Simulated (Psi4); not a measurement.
**GaH2F (SMILES [H][Ga]([H])[F]) at PBE/pcseg-1 (sweep point 6)**

What is the vertical electron affinity of GaH2F at PBE/pcseg-1 (sweep point 6)? 

Program for the calculation: Psi4 1.11.

3 further runs of the same task are left out: 2 that didn't finish, 1 set aside as unsound or not needed.

### 1 The system as given

GaH2F: 4 atoms, total charge 0, spin state singlet. SMILES: `[H][Ga]([H])[F]`. The shape comes from GFN2-xTB, which is rough for such elements, and wasn't checked as a minimum.

Bond lengths: Ga1–F4 1.732 Å, Ga1–H2 1.543 Å, Ga1–H3 1.543 Å. Angles: H2–Ga1–F4 115.6°, H3–Ga1–F4 115.6°, H2–Ga1–H3 128.8°.

### 2 A single-point energy at PBE/pcseg-1 (sweep point 6)

job.in reads:

```
memory 1600 mb

molecule system {
  Ga     0.09681067     0.16111805     0.00149288
  H      2.99880639    -0.11330798     0.02621050
  H     -1.50699989     2.59569001    -0.03586700
  F     -1.58863606    -2.64350008     0.00814472
  units bohr
  symmetry c1
}

set {
  basis pcseg-1
  puream true
  scf_type pk
  dft_radial_points 99
  dft_spherical_points 590
}

energy_value, wavefunction = energy('pbe', return_wfn=True)
```

On the command line:

```sh
$ psi4 -i job.in -o job.out -n 1
```

job.out, cut to the lines that bear on the results:

```text
[...]
  Running in c1 symmetry.
[...]
  Nuclear repulsion =  110.158828920347531
[...]
  Multiplicity = 1
[...]
  Nalpha       = 21
  Nbeta        = 21
[...]
    Number of basis functions: 51
[...]
   @RKS iter   1: -2024.67231418890924   -2.94581e+00   1.95320e-02 DIIS/ADIIS
[...]
   @RKS iter   8: -2025.30060387019535   -1.33577e-08   6.50543e-07 DIIS
[...]
    Orbital Energies [Eh]
    ---------------------
    Doubly Occupied:
       1A   -370.840127     2A    -45.285231     3A    -40.154725
       4A    -40.150012     5A    -40.149760     6A    -24.208026
       7A     -5.281915     8A     -3.634762     9A     -3.624367
      10A     -3.621591    11A     -1.040761    12A     -0.769135
      13A     -0.766733    14A     -0.763727    15A     -0.761163
      16A     -0.756164    17A     -0.435454    18A     -0.339671
      19A     -0.338327    20A     -0.332318    21A     -0.276361
[...]
  @RKS Final Energy: -2025.30060387019535
   => Energetics <=
    Nuclear Repulsion Energy =            110.1588289203475313
    One-Electron Energy =               -3043.6618049051498929
    Two-Electron Energy =                 994.0589165718577078
    DFT Exchange-Correlation Energy =     -85.8565444572504077
    Empirical Dispersion Energy =           0.0000000000000000
    VV10 Nonlocal Energy =                  0.0000000000000000
    Total Energy =                      -2025.3006038701953457
[...]
 Multipole Moments:
 ------------------------------------------------------------------------------------
     Multipole            Electronic (a.u.)      Nuclear  (a.u.)        Total (a.u.)
 ------------------------------------------------------------------------------------
 L = 1.  Multiply by 2.5417464519 to convert [e a0] to [Debye]
 Dipole X            :         -0.0951718            0.4712635            0.3760917
 Dipole Y            :         -0.1583149            0.7841600            0.6258451
 Dipole Z            :          0.0060316           -0.0058401            0.0001915
 Magnitude           :                                                    0.7301555
[...]
```

Run time: 6 s. Hardware: 1 thread of Intel Xeon Platinum 8375C at 2.90GHz (Ice Lake), shared host; peak memory 0.52 GiB.

### 3 The doublet anion at the same level

calc.in reads:

```
memory 1600 mb

molecule m {
  -1 2
  Ga     0.09681067     0.16111805     0.00149288
  H      2.99880639    -0.11330798     0.02621050
  H     -1.50699989     2.59569001    -0.03586700
  F     -1.58863606    -2.64350008     0.00814472
  units au
  symmetry c1
}

set basis pcseg-1
set reference uks
set puream true
set scf_type pk
set dft_radial_points 99
set dft_spherical_points 590
set maxiter 150

E, wfn = energy('pbe', return_wfn=True)
```

On the command line:

```sh
$ psi4 -i calc.in -o calc.out -n 1
```

calc.out, cut to the lines that bear on the results:

```text
[...]
  Running in c1 symmetry.
[...]
  Nuclear repulsion =  110.158828920347531
[...]
  Multiplicity = 2
[...]
  Nalpha       = 22
  Nbeta        = 21
[...]
    Number of basis functions: 51
[...]
   @UKS iter   1: -2024.36685597960695   -2.64035e+00   2.12745e-02 DIIS/ADIIS
[...]
   @UKS iter   9: -2025.29086206100078   -2.69110e-08   7.14211e-07 DIIS
[...]
   @S^2 Observed:                7.524058594E-01
[...]
    Orbital Energies [Eh]
    ---------------------
    Alpha Occupied:
       1A   -370.580960     2A    -45.025825     3A    -39.894182
       4A    -39.891382     5A    -39.891186     6A    -23.976354
       7A     -5.020607     8A     -3.367953     9A     -3.365248
      10A     -3.363545    11A     -0.812802    12A     -0.505710
      13A     -0.504710    14A     -0.503537    15A     -0.501172
      16A     -0.499867    17A     -0.203415    18A     -0.116766
      19A     -0.111415    20A     -0.108461    21A     -0.051325
      22A      0.109707
    Alpha Virtual:
      23A      0.181303    24A      0.212059    25A      0.277041
[...]
  @UKS Final Energy: -2025.29086206100078
   => Energetics <=
    Nuclear Repulsion Energy =            110.1588289203475313
    One-Electron Energy =               -3054.1260968718788718
    Two-Electron Energy =                1004.7370938920834078
    DFT Exchange-Correlation Energy =     -86.0606880015527480
    Empirical Dispersion Energy =           0.0000000000000000
    VV10 Nonlocal Energy =                  0.0000000000000000
    Total Energy =                      -2025.2908620610007802
[...]
 Multipole Moments:
 ------------------------------------------------------------------------------------
     Multipole            Electronic (a.u.)      Nuclear  (a.u.)        Total (a.u.)
 ------------------------------------------------------------------------------------
 L = 1.  Multiply by 2.5417464519 to convert [e a0] to [Debye]
 Dipole X            :         -0.5324106            0.4712635           -0.0611471
 Dipole Y            :         -0.8861281            0.7841600           -0.1019681
 Dipole Z            :          0.0035936           -0.0058401           -0.0022465
 Magnitude           :                                                    0.1189181
[...]
```

It took 8.1 s on 1 thread of Intel Xeon Platinum 8375C at 2.90GHz (Ice Lake), shared host; peak memory 0.52 GiB.

### 4 Outcome

Level: PBE/pcseg-1 (sweep point 6).

| quantity | value |
| --- | --- |
| singlet GaH2F: total energy | -2025.30060 Eh |
| singlet GaH2F: dipole moment | 1.86 D |
| singlet GaH2F: HOMO energy | -7.52 eV |
| singlet GaH2F: LUMO energy | -2.40 eV |
| singlet GaH2F: HOMO–LUMO gap | 5.12 eV |
| doublet anion: total energy | -2025.29086 Eh |
| doublet anion: HOMO energy (highest over α and β) | 2.99 eV |
| doublet anion: LUMO energy (lowest over α and β) | 4.12 eV |
| doublet anion: ⟨S²⟩ | 0.752 |
| vertical electron affinity (to the doublet anion) | -0.265 eV |

What this shows: The anion lies 0.27 eV (6.1 kcal/mol) above the neutral: the electron isn't bound at this level, and such a value depends on the basis. Without diffuse functions anions come out too high. The HOMO (doublet anion) lies at positive energy, 2.99 eV, as semi-local functionals often give for anions; only total energies tell whether the electron is bound.
